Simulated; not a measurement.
# CH5AlClN: the cost of one run

Program: an electronic-structure code, Gaussian basis. Level of theory: PBE0-D4, def2-SVP first, then def2-TZVP. These are calculated values, not measurements.

114 further runs of the same task are left out: 114 set aside as unsound or not needed.

## 1. The starting structure

The guess: 9 atoms, charge 0, spin multiplicity 1.

Atoms are counted from 1 here; the program's logs count them from 0.

Bond lengths: Al1–C2 2.286 Å, Al1–N3 1.702 Å, Al1–H4 1.781 Å, Al1–Cl5 2.033 Å, C2–H6 1.091 Å, C2–H7 1.091 Å, C2–H8 1.090 Å, N3–H9 1.007 Å. Angles: C2–Al1–N3 84.6°, C2–Al1–H4 37.4°, C2–Al1–Cl5 114.8°, N3–Al1–H4 47.2°, N3–Al1–Cl5 160.6°, H4–Al1–Cl5 152.2°, Al1–C2–H6 97.3°, Al1–C2–H7 96.8°, Al1–C2–H8 140.0°, H6–C2–H7 107.7°, H6–C2–H8 106.2°, H7–C2–H8 106.0°, Al1–N3–H9 146.6°.

As a file:

```
Al   -0.9287   -0.0465   -0.8026
C     0.7613    0.6443    0.5737
N    -0.5318   -1.6046   -0.2437
H     0.2955   -0.6445    0.3437
Cl   -1.8633    1.4446   -1.8201
H     0.1796    1.3593    1.1582
H     1.3183    1.2062   -0.1781
H     1.5060    0.2310    1.2539
H    -0.7368   -2.5899   -0.2851
```

Distances that are to change: C2–H4 1.39 Å, Al1–C2 2.29 Å, N3–H4 1.40 Å.

## 2. Relaxing the guess with the reacting distances held

hold/in.yaml

```yaml
crystal:
  periodic: [false, false, false]
  atoms:
    - {symbol: Al, position_ang: [-0.928700, -0.046500, -0.802600]}
    - {symbol: C, position_ang: [0.761300, 0.644300, 0.573700]}
    - {symbol: N, position_ang: [-0.531800, -1.604600, -0.243700]}
    - {symbol: H, position_ang: [0.295500, -0.644500, 0.343700]}
    - {symbol: Cl, position_ang: [-1.863300, 1.444600, -1.820100]}
    - {symbol: H, position_ang: [0.179600, 1.359300, 1.158200]}
    - {symbol: H, position_ang: [1.318300, 1.206200, -0.178100]}
    - {symbol: H, position_ang: [1.506000, 0.231000, 1.253900]}
    - {symbol: H, position_ang: [-0.736800, -2.589900, -0.285100]}
basis:
  gaussian: {orbitals: def2-SVP}
hamiltonian: {xc: pbe0, dispersion: d4}
relax: {f_tol: 0.04, max_steps: 150, escape_saddle: false, constraints: [{distance: [1, 3]}, {distance: [0, 1]}, {distance: [2, 3]}]}
```

Run with:

```sh
dft run in.yaml --threads 4 --pin off --events-out ev --progress --plain --max-ram 9574MiB
```

**Question.** How long does this run take on 4 threads of Arm Neoverse V2, shared host?

About 6.5 s.
